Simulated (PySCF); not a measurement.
# C3H6BFSe: NMR shieldings, spin-spin couplings, relativistic core levels, part 2 of 2

PySCF 2.14.0. Atoms count from 0. The steps go on from the part before.

## 7. NMR shieldings: PBE0/pcJ-1 Se:dyall-v2z, non-relativistic

What the job is given:

```
{"job": {"kind": "hnmr", "xc": "PBE0", "basis": {"default": "pcJ-1", "Se": "dyall-v2z"}, "rel": "nr"}, "charge": 0, "multiplicity": 1}
B      1.696281    -0.011702     0.188136
C      0.502437    -0.787375    -0.426810
C     -0.755808    -0.006305    -0.793137
C     -1.177491     0.511816     0.578295
F     -0.976837     1.832612     0.762314
Se     0.118624    -0.641813     1.573675
H      1.744926     1.193771     0.132362
H      2.662980    -0.662872     0.519821
H      0.590112    -1.823847    -0.769389
H     -0.565517     0.822032    -1.493940
H     -1.547564    -0.642972    -1.214563
H     -2.204331     0.263316     0.885515
```

With the program's defaults for keys left out, this is: PBE0/pcJ-1 Se:dyall-v2z GIAO NMR shielding, non-relativistic, Gaussian nuclei, gas phase.

Log:

```text
non-relativistic SCF
coarse grid: 48184 points
cycle   1  E = -2643.5079147705  dE = -1.744e+01  |g| = 2.114e+00  |ddm| = 3.013e+00
cycle   2  E = -2643.4330694823  dE =  7.485e-02  |g| = 1.282e+00  |ddm| = 1.083e+00
cycle   3  E = -2643.5265812866  dE = -9.351e-02  |g| = 6.980e-01  |ddm| = 1.097e+00
cycle   4  E = -2643.5956136761  dE = -6.903e-02  |g| = 1.278e-01  |ddm| = 5.509e-01
cycle   5  E = -2643.5992867088  dE = -3.673e-03  |g| = 3.558e-02  |ddm| = 1.412e-01
cycle   6  E = -2643.5995884649  dE = -3.018e-04  |g| = 1.486e-02  |ddm| = 3.851e-02
cycle   7  E = -2643.5996235865  dE = -3.512e-05  |g| = 1.984e-03  |ddm| = 1.052e-02
cycle   8  E = -2643.5996242986  dE = -7.120e-07  |g| = 5.912e-04  |ddm| = 2.551e-03
final grid: 101744 points
cycle   9  E = -2643.5995945512  dE =  1.912e-08  |g| = 8.779e-04  |ddm| = 2.267e-03
cycle  10  E = -2643.5995943495  dE =  2.017e-07  |g| = 1.411e-03  |ddm| = 2.240e-03
cycle  11  E = -2643.5995947246  dE = -3.751e-07  |g| = 1.423e-04  |ddm| = 1.264e-03
cycle  12  E = -2643.5995947291  dE = -4.502e-09  |g| = 2.946e-05  |ddm| = 1.379e-04
converged SCF energy = -2643.5995947291
check of the scalar solution
cycle   1  E = -2643.5995947291  dE = -2.644e+03  |FDS-SDF| = 2.946e-05
cycle   2  E = -2643.5995947289  dE =  2.642e-10  |FDS-SDF| = 4.226e-05
converged, E = -2643.5995947289

Field gradients (au) and densities at the nuclei (bohr^-3)
atom        Vxx        Vyy        Vzz        centre      nuclear mean
  0 B     -0.1567    -0.2148     0.3715         70.627         70.626
  1 C     -0.1259    -0.4391     0.5650        125.379        125.377
  2 C      0.0138     0.0790    -0.0928        125.163        125.161
  3 C     -0.0131    -0.3894     0.4025        125.279        125.277
  4 F     -1.3220    -1.6214     2.9435        444.821        444.795
  5 Se     0.9355     3.6143    -4.5499      26787.270      26766.894
  6 H     -0.0965    -0.1053     0.2018          0.452          0.452
  7 H     -0.0924    -0.1066     0.1991          0.450          0.450
  8 H     -0.1361    -0.1570     0.2931          0.471          0.471
  9 H     -0.1345    -0.1419     0.2764          0.470          0.470
 10 H     -0.1363    -0.1444     0.2807          0.475          0.475
 11 H     -0.1261    -0.1434     0.2695          0.480          0.480

Core orbital energies (eV)
atom   shell        mean    spread
  5 Se 1s       -12360.517   0.000
  5 Se 2s        -1583.915   0.000
  5 Se 3s         -215.373   0.000
  5 Se 4s          -20.413   0.000
  5 Se 2p        -1420.857   0.080
  5 Se 3p         -158.836   0.276
  5 Se 3d          -58.841   0.278

Shielding tensors (ppm)
atom      isotropic    diamagn.    paramagn.     s11        s22        s33       span
  0 B       107.17      190.26      -83.09      87.15     101.47     132.88      45.73
  1 C       124.14      249.92     -125.79      69.75     127.44     175.22     105.46
  2 C       144.72      246.76     -102.04     118.72     151.49     163.94      45.22
  3 C        94.96      242.64     -147.67      46.05      83.29     155.55     109.50
  4 F       344.62      472.42     -127.80     269.99     364.21     399.66     129.67
  5 Se     1827.20     3000.58    -1173.38    1042.71    1315.51    3123.37    2080.67
  6 H        27.74       27.93       -0.18      24.35      26.65      32.23       7.88
  7 H        28.69       28.52        0.17      25.30      26.45      34.33       9.03
  8 H        27.02       29.76       -2.75      23.78      24.58      32.69       8.91
  9 H        28.78       28.61        0.18      24.71      25.36      36.27      11.56
 10 H        28.26       29.58       -1.31      24.56      26.25      33.98       9.43
 11 H        25.99       28.57       -2.58      20.28      26.62      31.06      10.78
```

It took 58 s on 1 thread of Arm Neoverse V2, shared host; peak memory 1.4 GiB.

## 8. Spin-spin couplings: PBE0/pcJ-1 Se:dyall-v2z, non-relativistic

The job, as its differences from that of step 7:

```diff
@@ -1,2 +1,2 @@
-{"job": {"kind": "hnmr", "xc": "PBE0", "basis": {"default": "pcJ-1", "Se": "dyall-v2z"}, "rel": "nr"}, "charge": 0, "multiplicity": 1}
+{"job": {"kind": "hj", "xc": "PBE0", "basis": {"default": "pcJ-1", "Se": "dyall-v2z"}, "rel": "nr", "atoms": [5]}, "charge": 0, "multiplicity": 1}
 B      1.696281    -0.011702     0.188136
```

With the program's defaults for keys left out, this is: PBE0/pcJ-1 Se:dyall-v2z indirect spin-spin coupling, non-relativistic, Gaussian nuclei, gas phase.

Log:

```text
non-relativistic SCF
coarse grid: 48184 points
cycle   1  E = -2643.5079147705  dE = -1.744e+01  |g| = 2.114e+00  |ddm| = 3.013e+00
cycle   2  E = -2643.4330694823  dE =  7.485e-02  |g| = 1.282e+00  |ddm| = 1.083e+00
cycle   3  E = -2643.5265812866  dE = -9.351e-02  |g| = 6.980e-01  |ddm| = 1.097e+00
cycle   4  E = -2643.5956136761  dE = -6.903e-02  |g| = 1.278e-01  |ddm| = 5.509e-01
cycle   5  E = -2643.5992867088  dE = -3.673e-03  |g| = 3.558e-02  |ddm| = 1.412e-01
cycle   6  E = -2643.5995884649  dE = -3.018e-04  |g| = 1.486e-02  |ddm| = 3.851e-02
cycle   7  E = -2643.5996235865  dE = -3.512e-05  |g| = 1.984e-03  |ddm| = 1.052e-02
cycle   8  E = -2643.5996242986  dE = -7.120e-07  |g| = 5.912e-04  |ddm| = 2.551e-03
final grid: 101744 points
cycle   9  E = -2643.5995945512  dE =  1.912e-08  |g| = 8.779e-04  |ddm| = 2.267e-03
cycle  10  E = -2643.5995943495  dE =  2.017e-07  |g| = 1.411e-03  |ddm| = 2.240e-03
cycle  11  E = -2643.5995947246  dE = -3.751e-07  |g| = 1.423e-04  |ddm| = 1.264e-03
cycle  12  E = -2643.5995947291  dE = -4.502e-09  |g| = 2.946e-05  |ddm| = 1.379e-04
converged SCF energy = -2643.5995947291
two-component SCF
cycle   1  E = -2643.5995947291  dE = -2.644e+03  |FDS-SDF| = 2.946e-05
cycle   2  E = -2643.5995947289  dE =  2.642e-10  |FDS-SDF| = 4.226e-05
converged, E = -2643.5995947289

Indirect spin-spin couplings
  i        j     bonds      J/Hz   K/1e19 T2/J   anisotropy/Hz
  5  77Se   0  11B    2      -24.68      -33.41       -15.8
  5  77Se   1  13C    1       13.92       24.06       -43.5
  5  77Se   2  13C    2        5.51        9.52        -9.2
  5  77Se   3  13C    1      -40.29      -69.61       129.0
  5  77Se   4  19F    2      145.59       67.21      -105.2
  5  77Se   6   1H    3       -1.58       -0.69       -17.0
  5  77Se   7   1H    3       23.73       10.31       -18.8
  5  77Se   8   1H    2       11.40        4.96       -36.1
  5  77Se   9   1H    3       -0.67       -0.29        28.9
  5  77Se  10   1H    3       -2.11       -0.92         9.4
  5  77Se  11   1H    2       25.55       11.10       -13.3
```

It took 1.9 min on 1 thread of Arm Neoverse V2, shared host; peak memory 1.2 GiB.

## 9. Shieldings side by side

```tsv
run	Se5	C3	F4	C1	C2	B0	H9	time
step 3, PBE0/pcJ-1 Se:dyall-v2z, spin–orbit	2087.6	109.9	347.9	126.8	146.1	107.6	28.3	3.2 min
step 6, PBE0/pcJ-1 Se:dyall-v2z, spin-free	1816.6	93.8	342.6	123.2	144.5	106.6	28.8	62 s
step 7, PBE0/pcJ-1 Se:dyall-v2z, non-relativistic	1827.2	95.0	344.6	124.1	144.7	107.2	28.8	58 s
```

## 10. Summary of results

This closing draws on all 2 parts.

| quantity | value |
| --- | --- |
| point group | C1 |
| rotational constants (main isotopes) | 3.39, 2.34, 1.85 GHz |
| energy from spin-orbit coupling (step 3, PBE0/pcJ-1 Se:dyall-v2z, spin–orbit) | -0.0644 Eh |
| shieldings (step 3, PBE0/pcJ-1 Se:dyall-v2z, spin–orbit) | B0 107.6, C1 126.8, C2 146.1, C3 109.9, F4 347.9, Se5 2087.6 ppm |
| energy from spin-orbit coupling (step 4, PBE0/pcJ-1 Se:dyall-v2z, spin–orbit) | -0.0644 Eh |
| largest reduced coupling (step 4, PBE0/pcJ-1 Se:dyall-v2z, spin–orbit) | Se5–C3: J = -48.9 Hz, K = -85·10¹⁹ T²/J |
| Se5 3d5/2 binding energy (step 5, PBE0/pcJ-1 Se:dyall-v2z, spin–orbit) | 61.8 eV, 3d3/2 62.7 eV |
| energy from spin-orbit coupling (step 5, PBE0/pcJ-1 Se:dyall-v2z, spin–orbit) | -0.0644 Eh |
| shieldings (step 6, PBE0/pcJ-1 Se:dyall-v2z, spin-free) | B0 106.6, C1 123.2, C2 144.5, C3 93.8, F4 342.6, Se5 1816.6 ppm |
| shieldings (step 7, PBE0/pcJ-1 Se:dyall-v2z, non-relativistic) | B0 107.2, C1 124.1, C2 144.7, C3 95.0, F4 344.6, Se5 1827.2 ppm |
| largest reduced coupling (step 8, PBE0/pcJ-1 Se:dyall-v2z, non-relativistic) | Se5–C3: J = -40.3 Hz, K = -70·10¹⁹ T²/J |

What this shows: Relaxing lowered the energy by 0.153 eV in 10 steps; the close pair that moved most is B0–H7, from 1.148 to 1.212 Å. In step 3, Se5 has the widest tensor, 2168 ppm. Se5 moves most between the runs, by 271 ppm; the labels say what changes from run to run.
